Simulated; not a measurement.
# Ni3Pt: one candidate of a structure search, part 3 of 3

Where does this trial cell of Ni3Pt go when cell and atoms are let free?

DFT PBE, scalar-relativistic, plane waves, PAW. The steps go on from the part before.

### Step 4. Final relaxation

The end of the coarse run is made exact in the group found at a tolerance of 0.06 Å and reduced to its primitive cell.

input.yaml reads:

```yaml
crystal:
  lattice:
    - [3.6127227895, 0.0, 0.0]
    - [-1.8063613948, 3.1287097126, 0.0]
    - [0.0, 0.0, 5.0432811235]
  atoms:
    - { symbol: Ni, position: [0.3333333333, 0.6666666667, 0.7174699174], spin: -0.85 }
    - { symbol: Ni, position: [0.6666666667, 0.3333333333, 0.2825300826], spin: -0.85 }
    - { symbol: Ni, position: [0.0, 0.0, 0.5], spin: -0.85 }
    - { symbol: Pt, position: [0.0, 0.0, 0.0], spin: -0.4 }
basis:
  ecutwfc: 420
kpoints:
  mp_grid: { grid: [12, 12, 10] }
hamiltonian:
  xc: pbe
scf:
  occupations: { method: gaussian, width: 0.1 }
output:
  forces: true
  stress: true
  eigenvalues: true
  populations: true
magnetization:
  spin_polarized: true
relax:
  adjacent_minimum: "off"
  f_tol: 0.01
  max_steps: 80
  cell: { stress_tol: 0.05 }
```

Launch:

```bash
$ dft run input.yaml --threads 4 --pin off --max-ram 8192MiB --backend cpu --events-out ev --progress --plain --runs-dir out
```

Standard output:

```text
Warning: RAYON_NUM_THREADS=4 ignored (pool sized by the plan → 4); use --threads N
Engine: dft, x86_64-unknown-linux-gnu
Pseudopotentials: kind: paw
Pseudopotential: Ni, paw, valence charge 18, recommended cutoff 420 eV (normal), Ni.paw
Pseudopotential: Pt, paw, valence charge 18, recommended cutoff 420 eV (normal), Pt.paw
Functional definition: PBE
  parameter kappa = 0.804
  parameter beta = 0.06672455060314922
  exchange = pbe_x(kappa = kappa, mu = beta*pi^2/3)
  correlation = pbe_c(beta = beta)
Crystal: 4 atoms, lattice volume = 57.005 Å³
Basis set: ecut = 420 eV, 1109 PW (Γ), exchange–correlation on 50×50×72 points (8 copies of the dense FFT grid, shifted against one another)
Bands: 45, of which v1, the nominal top of the filled ones, is band 36 counted from 1 (35 counted from 0)
Symmetry: 12 space group operations
Space group: P-3m1 (ITA 164), of the structure as read, at distance tolerance 3.8e-5 Å
Magnetic group: BNS 164.85 (UNI 1315), of the structure as read, at distance tolerance 3.8e-5 Å
k-points: 162 of 1440
Non-local potential: Ni, projectors of the file, l = 0: 3, l = 1: 2, l = 2: 3, l = 3: 1
Non-local potential: Pt, projectors of the file, l = 0: 3, l = 1: 2, l = 2: 2, l = 3: 1
PAW form: soft (Blöchl's): semilocal exchange-correlation on the pseudo side does not see the compensation charge
PAW one-centre angular grid: Ni, 590 points (default); XC on 64 Gauss nodes
PAW one-centre angular grid: Pt, 590 points (default); XC on 64 Gauss nodes
Initial density: superposition of atomic densities (chi_scale 0.1, normalization cell)
Starting moments: Σ|m| = 2.95 μB on 4 of 4 sites
Initial wavefunctions: pseudopotential atomic-orbital guess
Functional: x = pbe(κ = 0.804, μ = 0.2195149727645171), c = pbe(β = 0.06672455060314922)
SCF iter   1: F=—  HF=-30037.192565 eV  |F-HF|=—  |Δ(HF+E_count)|=         —  Δρ=3.82e-2 (↑3.82e-2 ↓3.22e-2)  dr2=3.27e0  dr2_m=1.23e-1  M=-2.854 μB ∫|m|=2.935 μB  β_m=0.30  ethr=3.10e-3  ⟨swp⟩=5.8  Hψ=47208  notcnv=0  defer=56
Mixer restart at iter 1: flushing history
preconditioner: auto → Kerker (q_TF=auto, 2.837 Å⁻¹)  [metal: Δε(μ)=0.001 eV  Ē_g=7.775 eV  σ=0.100 eV  W_gap=0.01  n_scr=22 (ndim 8)  ℏωp=31.1 eV  f_vac=0.000  D(μ)=7.82/eV (n_scr^D=110)]
spin=Collinear: Kerker preconditioning applied to the charge; magnetization (m = ρ↑ − ρ↓) channel mixes plain (no charge-response kernel on spin).
SCF iter   2: F=—  HF=-30038.106340 eV  |F-HF|=—  |Δ(HF+E_count)|=   9.14e-1  Δρ=2.94e-2 (↑2.69e-2 ↓2.94e-2)  dr2=2.63e0  dr2_m=4.67e-2  M=-2.796 μB ∫|m|=2.902 μB  β_m=0.65  ethr=3.10e-3  ⟨swp⟩=2.0  Hψ=18895  notcnv=0  defer=889
SCF iter   3: F=—  HF=-30040.115998 eV  |F-HF|=—  |Δ(HF+E_count)|=    2.01e0  Δρ=1.33e-2 (↑1.33e-2 ↓9.56e-3)  dr2=6.72e-1  dr2_m=4.70e-3  M=-2.684 μB ∫|m|=2.846 μB  β_m=0.80  ethr=3.10e-3  ⟨swp⟩=2.9  Hψ=23499  notcnv=0  defer=917
SCF iter   4: F=—  HF=-30040.538022 eV  |F-HF|=—  |Δ(HF+E_count)|=   4.22e-1  Δρ=2.80e-2 (↑2.80e-2 ↓1.87e-2)  dr2=1.06e0  dr2_m=1.40e-2  M=-2.531 μB ∫|m|=2.738 μB  β_m=0.71  ethr=9.34e-4  ⟨swp⟩=2.7  Hψ=30010  notcnv=0  defer=956
SCF iter   5: F=—  HF=-30040.417179 eV  |F-HF|=—  |Δ(HF+E_count)|=   1.21e-1  Δρ=1.13e-2 (↑1.13e-2 ↓7.07e-3)  dr2=1.37e-1  dr2_m=2.88e-3  M=-2.493 μB ∫|m|=2.703 μB  β_m=0.57  ethr=9.34e-4  ⟨swp⟩=2.7  Hψ=21837  notcnv=0  defer=956
SCF iter   6: F=—  HF=-30040.407265 eV  |F-HF|=—  |Δ(HF+E_count)|=         —  Δρ=7.39e-3 (↑3.45e-3 ↓7.39e-3)  dr2=1.64e-2  dr2_m=1.21e-2  M=-2.373 μB ∫|m|=2.579 μB  β_m=0.57  ethr=1.90e-4  ⟨swp⟩=2.1  Hψ=23240  notcnv=0  defer=988
Mixer restart at iter 6: flushing history
SCF iter   7: F=—  HF=-30040.405455 eV  |F-HF|=—  |Δ(HF+E_count)|=   1.81e-3  Δρ=4.99e-3 (↑4.99e-3 ↓3.15e-3)  dr2=9.76e-3  dr2_m=6.92e-3  M=-2.335 μB ∫|m|=2.539 μB  β_m=0.78  ethr=2.28e-5  ⟨swp⟩=2.0  Hψ=20119  notcnv=0  defer=988
SCF iter   8: F=—  HF=-30040.407429 eV  |F-HF|=—  |Δ(HF+E_count)|=   1.97e-3  Δρ=3.72e-3 (↑2.68e-3 ↓3.72e-3)  dr2=1.35e-2  dr2_m=3.50e-4  M=-2.336 μB ∫|m|=2.536 μB  β_m=0.75  ethr=1.36e-5  ⟨swp⟩=2.0  Hψ=25887  notcnv=0  defer=988
SCF iter   9: F=—  HF=-30040.404772 eV  |F-HF|=—  |Δ(HF+E_count)|=   2.66e-3  Δρ=1.22e-3 (↑1.22e-3 ↓7.99e-4)  dr2=1.36e-3  dr2_m=1.64e-4  M=-2.296 μB ∫|m|=2.492 μB  β_m=0.69  ethr=1.36e-5  ⟨swp⟩=2.2  Hψ=21488  notcnv=0  defer=988
SCF iter  10: F=—  HF=-30040.404745 eV  |F-HF|=—  |Δ(HF+E_count)|=   2.78e-5  Δρ=1.04e-3 (↑1.04e-3 ↓3.31e-4)  dr2=6.42e-4  dr2_m=8.96e-5  M=-2.288 μB ∫|m|=2.483 μB  β_m=0.63  ethr=1.90e-6  ⟨swp⟩=2.0  Hψ=25015  notcnv=0  defer=988
SCF iter  11: F=—  HF=-30040.404700 eV  |F-HF|=—  |Δ(HF+E_count)|=   4.43e-5  Δρ=7.21e-4 (↑7.21e-4 ↓1.50e-4)  dr2=2.66e-4  dr2_m=5.84e-5  M=-2.279 μB ∫|m|=2.473 μB  β_m=0.82  ethr=8.92e-7  ⟨swp⟩=1.5  Hψ=17809  notcnv=0  defer=988
SCF iter  12: F=—  HF=-30040.404709 eV  |F-HF|=—  |Δ(HF+E_count)|=   8.85e-6  Δρ=1.45e-4 (↑1.45e-4 ↓8.15e-5)  dr2=6.98e-6  dr2_m=5.36e-6  M=-2.273 μB ∫|m|=2.466 μB  β_m=0.91  ethr=3.70e-7  ⟨swp⟩=2.2  Hψ=19210  notcnv=0  defer=988
SCF iter  13: F=—  HF=-30040.404708 eV  |F-HF|=—  |Δ(HF+E_count)|=   1.07e-6  Δρ=7.31e-5 (↑7.31e-5 ↓2.06e-5)  dr2=4.22e-6  dr2_m=5.05e-7  M=-2.271 μB ∫|m|=2.463 μB  β_m=0.88  ethr=9.70e-9  ⟨swp⟩=2.0  Hψ=21213  notcnv=0  defer=988
SCF iter  14: F=—  HF=-30040.404708 eV  |F-HF|=—  |Δ(HF+E_count)|=   1.62e-7  Δρ=3.20e-5 (↑3.20e-5 ↓1.63e-5)  dr2=1.08e-6  dr2_m=3.68e-8  M=-2.272 μB ∫|m|=2.464 μB  β_m=0.92  ethr=5.86e-9  ⟨swp⟩=1.0  Hψ=14586  notcnv=0  defer=988
SCF iter  15: F=—  HF=-30040.404708 eV  |F-HF|=—  |Δ(HF+E_count)|=   9.09e-8  Δρ=8.49e-6 (↑8.49e-6 ↓4.86e-6)  dr2=7.97e-8  dr2_m=3.73e-9  M=-2.272 μB ∫|m|=2.463 μB  β_m=0.93  ethr=1.50e-9  ⟨swp⟩=2.2  Hψ=17821  notcnv=0  defer=988
SCF iter  16: F=-30040.404708 eV  HF=-30040.404708 eV  |F-HF|=1.67e-8  |Δ(HF+E_count)|=   6.59e-9  Δρ=5.28e-6 (↑5.28e-6 ↓1.42e-6)  dr2=2.02e-8  dr2_m=2.14e-9  M=-2.272 μB ∫|m|=2.463 μB  ethr=1.11e-10  ⟨swp⟩=8.6  Hψ=64396  notcnv=0
SCF 1 converged in 16 iterations: F = -30040.404708 eV  dr2 = 2.02e-8
relax step   1: F+E_penalty+E_count = -30040.40470785 eV  Δ(F+E_penalty+E_count) = +0.000e0 eV  max|allowed force component| = 1.661e-2 eV/Å  Δτ_max = 0.0000 Å  P = -0.478 GPa  Ω = 57.005 Å³  (16 SCF iters, dr2 threshold 1.00e-7 eV, accepted)
[... 17 lines left out ...]
relax step   2: F+E_penalty+E_count = -30040.40517628 eV  Δ(F+E_penalty+E_count) = -4.684e-4 eV  max|allowed force component| = 7.583e-3 eV/Å  Δτ_max = 0.0015 Å  P = -0.136 GPa  Ω = 56.866 Å³  energy of the carried Pulay correction = +5.351e-5 eV  (10 SCF iters, dr2 threshold 4.00e-7 eV, accepted)
[... 13 lines left out ...]
relax step   3: F+E_penalty+E_count = -30040.40526085 eV  Δ(F+E_penalty+E_count) = -8.457e-5 eV  max|allowed force component| = 2.394e-3 eV/Å  Δτ_max = 0.0009 Å  P = +0.021 GPa  Ω = 56.804 Å³  energy of the carried Pulay correction = +7.723e-5 eV  (9 SCF iters, dr2 threshold 1.65e-7 eV, accepted)
[... 17 lines left out ...]
relax step   4: F+E_penalty+E_count = -30040.40517583 eV  Δ(F+E_penalty+E_count) = +8.502e-5 eV  max|allowed force component| = 2.394e-3 eV/Å  Δτ_max = 0.0000 Å  P = +0.024 GPa  Ω = 56.804 Å³  stress off target by 3.57e-2 GPa  SCF on the basis re-selected at this cell (its energy is not comparable with the rows above)  (13 SCF iters)
basis re-selected at this cell: Δ(F+E_penalty+E_count) = +8.502e-5 eV, ΔP = +0.003 GPa vs the last step (what re-selecting the basis moved, of the pressure what is left beyond the Pulay correction that the steps carried, after the strain that the cell walked since its last selection, with what the two solves' SCF thresholds leave and, on support functions, any second-order correction that the steps lacked; it is no measure of the basis error at this ecutwfc). This SCF's stress stands 3.57e-2 GPa from its target on what of the cell is left free (relax.cell.stress_tol is 5.00e-2 GPa) and its largest allowed force component is 2.39e-3 eV/Å (relax.f_tol is 1.00e-2 eV/Å): within both
SCF converged after 13 iterations
Magnetization: -2.1794 μB (34.9103 up, 37.0897 down)
Absolute magnetization: 2.3650 μB (∫|ρ↑−ρ↓|, with the PAW one-centre terms)
Spin contamination: 0.0264 ħ² per cell (⟨S²⟩ above its minimum at these occupations)
Per-site moments (μB) at R_I (Å): [(-0.6395669750598711, 0.9717218593220966), (-0.6395669750598709, 0.9717218593220966), (-0.6879738256599112, 0.9717218593220966), (-0.2753763366258138, 1.0370412069915529)]
Free energy (F): -30040.405176 eV
Harris-Foulkes:  -30040.405176 eV  (|F-HF|=1.82e-11)
Internal energy: -30040.368253 eV  (E = F + TS)
E sigma→0 (E₀):  -30040.386715 eV
Entropy (-TS):   -0.036922 eV (-9.231 meV/atom)
Fermi energy:    15.752889 eV
--- Per-component energies (eV) ---
  E_band       = -1229.351732
  E_kinetic    = 1482.614237
  E_local      = -13680.852021  (includes V_loc(G=0)·N_el)
  E_nonlocal   = 2113.385634
  E_hartree    = 5678.275984
  E_xc         = -513.241622
  E_vxc        = -626.809673  (∫ρ·V_xc dr)
  E_paw        = -14348.490911  (= ΣΔE_a)
  E_vpaw       = -1874.243906  (= ΣTr[D̂ρ^β])
  E_aug_tail   = 0.001835  (compensation charges beyond the density's cutoff)
  E_ewald      = -10772.061390
  E_smearing   = -0.036922  (= −TS)
  E_closure    = -0.000000  (closes the sum)
  Σ components = -30040.405176   (vs F -30040.405176, Δ=0.00e0)
--- Forces (eV/Å), atoms counted from 1 ---
  atom   1  Ni     0.00000000    -0.00000000     0.00239449
  atom   2  Ni    -0.00000000     0.00000000    -0.00239449
  atom   3  Ni    -0.00000000     0.00000000     0.00000000
  atom   4  Pt    -0.00000000    -0.00000000     0.00000000
  max |Σ_I F_I| component: 2.10e-30 eV/Å
--- Stress (GPa, compression-positive) ---
        0.035658      -0.000000       0.000000
       -0.000000       0.035658      -0.000000
        0.000000      -0.000000       0.000869
  P = ⅓ Tr σ = 0.0241 GPa (0.241 kbar)
--- Band table (eV; the first three rows and the last of 324) ---
  k-point 0 ↑: bands = ["-87.0007", "-86.8016", "-86.7996", "-82.2569", "-47.4309", "-47.4309", "-47.4295", "-47.2480", "-47.2480", "-47.2153", "-47.2153", "-47.1610", "-47.1480", "-36.5766", "-36.3973", "-36.3973", "7.6108", "11.0874", "11.6253", "11.6253", "12.2987", "12.2987", "12.7579", "12.8568", "13.3965", "13.3965", "14.0936", "14.0936", "14.9224", "14.9224", "15.0245", "15.0245", "15.3625", "15.9438", "15.9438", "16.5104", "16.5941", "16.5941", "18.4051", "24.2567", "24.2567", "26.9075", "27.0589", "27.0589", "28.7457"]
[... 3 lines left out ...]
--- Relaxed structure (3 steps of the walk, 3 accepted, 1 SCFs on fresh bases) ---
  F+E_penalty+E_count = -30040.40517583 eV   max|allowed force component| = 2.394e-3 eV/Å   (the final SCF, on the basis selected at the relaxed cell)
  cell:  # Å, volume = 56.8044 Å³
    - [3.61180672779353, 2.8860163525387102e-11, -7.567697131330683e-19]
    - [-1.8059033639217588, 3.127916379814314, 1.1351545696943672e-18]
    - [-1.0564337845600705e-18, 1.2198646597654037e-18, 5.028078579352983]
  atoms:
    - { symbol: Ni, position: [0.33333333333333337, 0.6666666666666667, 0.7179463041774566] }
    - { symbol: Ni, position: [0.6666666666666667, 0.3333333333333333, 0.28205369582254336] }
    - { symbol: Ni, position: [-3.611118645726067e-35, 0.0, 0.5] }
    - { symbol: Pt, position: [-1.4269094892893326e-35, 2.0037983005072814e-36, -8.693451915673644e-70] }
--- Löwdin populations: 4 sites ---
  site symbol       q [e]    m [muB]
     0     Ni     17.7195    -0.6224
     1     Ni     17.7195    -0.6224
     2     Ni     17.7751    -0.6817
     3     Pt     18.1473    -0.3074
  spilling = 0.008870 (of n_electrons = 72.000000)
```

Run time: 63 s. Hardware: 4 threads of Intel Xeon Gold 6455B (Sapphire Rapids), shared host; peak memory 0.92 GiB.

The steps of the relaxation:

| step | energy from step 1 (eV/cell) | largest force component (eV/Å) | pressure (GPa) | volume (Å³) |
| --- | --- | --- | --- | --- |
| 1 | 0.0000 | 0.0166 | -0.48 | 57.01 |
| 2 | -0.0005 | 0.0076 | -0.14 | 56.87 |
| 3 | -0.0006 | 0.0024 | 0.02 | 56.80 |
| 4 | -0.0005 | 0.0024 | 0.02 | 56.80 |

Step 1 is the start. Step 4 repeats the geometry before it on a plane-wave basis chosen anew for that cell, so its energy need not be comparable with the rows above.

|  | before | after | change |
| --- | --- | --- | --- |
| a (Å) | 3.613 | 3.612 | 0.0 % |
| b (Å) | 3.613 | 3.612 | 0.0 % |
| c (Å) | 5.043 | 5.028 | -0.3 % |
| volume (Å³/atom) | 14.25 | 14.20 | -0.4 % |
| shortest distance (Å) | 2.357 | 2.356 | 0.0 % |
| space group (0.01 Å) | P-3m1 | P-3m1 | same |

The run keeps the 12 symmetry operations of the start, so it could not have lowered the symmetry.

Site by site:

```
atom  moment in the atom's sphere (μB)  Löwdin electrons
 Ni1                             -0.64             17.72
 Ni2                             -0.64             17.72
 Ni3                             -0.69             17.78
 Pt4                             -0.28             18.15
```

The Löwdin counts miss 0.64 of the 72 electrons, which the atomic orbitals do not span, so they are no charges.

### Step 5. What came out

This closing draws on all 3 parts. Changes of volume or cell count from the first structure of part 1.

| quantity | value |
| --- | --- |
| symmetry at the end (tolerance 0.05 Å) | space group P-3m1 (No. 164) |
| conventional cell | a = 3.612 Å, b = 3.612 Å, c = 5.028 Å, α = 90.00°, β = 90.00°, γ = 120.00° |
| volume | 14.20 Å³/atom |
| energy over the elements | +0.45 eV/atom |
| gap on the mesh | none (metal) |
| total moment | -2.18 μB/cell |

**Reading.** The space group P-3m1 (No. 164) is kept, and the volume per atom grows by 19.9 % from the first guess. The formation energy is positive, so the separate elements lie lower. No finished test with a distortion of lower symmetry is shown, so the end may be a saddle point. Spin-orbit coupling is left out for Pt. Other magnetic orders were not searched.
